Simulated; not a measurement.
# CH5BClFSi: vertical energies of changing the electron count from a Python script

Aim: vertical energies of changing the electron count, for CH5BClFSi, run from a script.

All numbers are computed with an electronic-structure code, driven from Python. Level of theory: PBE+D4/def2-SVPD.

## Step 1: The system

Bond lengths: C1–Si2 1.819 Å, Si2–B3 1.943 Å, B3–F4 1.503 Å, B3–Cl5 1.829 Å, C1–H6 1.072 Å, C1–H7 1.120 Å, C1–H8 1.165 Å, Si2–H9 1.489 Å, Si2–H10 1.481 Å. Angles (14 of 15 angles, heavy atoms first): C1–Si2–B3 108.7°, Si2–B3–F4 118.7°, Si2–B3–Cl5 121.4°, F4–B3–Cl5 119.7°, C1–Si2–H9 108.0°, C1–Si2–H10 110.7°, B3–Si2–H9 111.7°, B3–Si2–H10 110.4°, Si2–C1–H6 113.9°, Si2–C1–H7 110.2°, Si2–C1–H8 107.3°, H9–Si2–H10 107.3°, H6–C1–H7 111.0°, H6–C1–H8 108.1°.

ch5bclfsi.xyz, read by the script:

```xyz
10

C    -1.24670   -0.00150    0.68530
Si    0.55650    0.15490    0.50210
B     1.04130   -0.31320   -1.32050
F     2.02800   -1.42550   -1.54180
Cl    0.42950    0.65280   -2.74800
H    -1.62410   -0.97720    0.45230
H    -1.56070    0.31460    1.71310
H    -1.73760    0.76080   -0.04670
H     1.20100   -0.75100    1.49330
H     0.99600    1.53410    0.81390
```

## Step 2: Script

The input, ip_ch5bclfsi.py:

```python
import dft as az


def single_point(molecule, charge=0, unpaired=0):
    calc = (
        molecule.calculation()
        .basis(gaussian='def2-SVPD')
        .functional('pbe', dispersion='d4')
    )
    if charge:
        calc = calc.charge(charge)
    if unpaired:
        calc = calc.spin('collinear', total=unpaired)
    return calc.run().report['free_energy_ev']


def main() -> None:
    ch5bclfsi = az.Crystal.molecule_from_extxyz('ch5bclfsi.xyz')

    parent = single_point(ch5bclfsi, 0, 0)
    cation = single_point(ch5bclfsi, 1, 1)
    print(f'E(N)   = {parent:.5f} eV')
    print(f'E(N-1) = {cation:.5f} eV  (1 unpaired)')
    print(f'vertical ionisation energy {cation - parent:.3f} eV')
    anion = single_point(ch5bclfsi, -1, 1)
    print(f'E(N+1) = {anion:.5f} eV  (1 unpaired)')
    print(f'vertical electron affinity {parent - anion:.3f} eV' + ('' if anion < parent else ' (unbound in this basis)'))
    print(f'fundamental gap IP - EA = {cation + anion - 2 * parent:.3f} eV')


if __name__ == '__main__':
    main()
```

## Step 3: What the engine is handed

The package turns the script's settings into the engine's input (first run):

```yaml
crystal:
  periodic: [false, false, false]
  atoms:
    - { symbol: C, position_ang: [-1.2467, -0.0015, 0.6853] }
    - { symbol: Si, position_ang: [0.5565, 0.1549, 0.5021] }
    - { symbol: B, position_ang: [1.0413, -0.3132, -1.3205] }
    - { symbol: F, position_ang: [2.028, -1.4255, -1.5418] }
    - { symbol: Cl, position_ang: [0.4295, 0.6528, -2.748] }
    - { symbol: H, position_ang: [-1.6241, -0.9772, 0.4523] }
    - { symbol: H, position_ang: [-1.5607, 0.3146, 1.7131] }
    - { symbol: H, position_ang: [-1.7376, 0.7608, -0.0467] }
    - { symbol: H, position_ang: [1.201, -0.751, 1.4933] }
    - { symbol: H, position_ang: [0.996, 1.5341, 0.8139] }
basis:
  gaussian:
    orbitals: def2-SVPD
hamiltonian:
  xc: pbe
  dispersion: d4
```

## Step 4: Launch

The run is started by

```
$ python ip_ch5bclfsi.py
```

Log:

```text
E(N)   = -24890.27609 eV
E(N-1) = -24879.77470 eV  (1 unpaired)
vertical ionisation energy 10.501 eV
E(N+1) = -24890.84717 eV  (1 unpaired)
vertical electron affinity 0.571 eV
fundamental gap IP - EA = 9.930 eV
```

Wall time 45 s (1 thread of Arm Neoverse V1, shared host); peak memory 0.37 GiB.

## Step 5: What changed from run to run

The engine's inputs for the other runs:

Run 2, against run 1:

```diff
@@ -19,0 +20,4 @@
+magnetization:
+  spin_polarized: true
+  initial_magnetization: 1.0
+total_charge: 1.0
```

Run 3, against run 1:

```diff
@@ -19,0 +20,4 @@
+magnetization:
+  spin_polarized: true
+  initial_magnetization: 1.0
+total_charge: -1.0
```

## Step 6: Run by run

From the records of these 3 runs:

```csv
run,system,unpaired or total moment,energy (eV),<S²>,SCF cycles,CPU time (s)
1,CH5BClFSi,not set,-24890.2761,0.00,18,4.9
2,"CH5BClFSi, charge +1",1,-24879.7747,0.75,73,26
3,"CH5BClFSi, charge -1",1,-24890.8472,0.75,28,13
```

Totals carry meaning only in balanced differences at one level of theory.

## Step 7: What came out

| quantity | value |
| --- | --- |
| vertical ionisation energy | 10.501 eV |
| vertical electron affinity | 0.571 eV |
| runs compared | 3 |

**Reading.** The ionisation energy is a difference of two total energies at the neutral geometry. The anion lies below the neutral molecule at this geometry. At this unrelaxed geometry removing an electron costs 10.50 eV and adding one releases 0.57 eV. The geometry is a force-field or estimated start, not a minimum of this method, and the basis set is short of its limit. All parts are taken at fixed geometry, without zero-point energy. At an unrelaxed start these energies can be a whole eV from those at the minimum, and a small affinity can change sign.
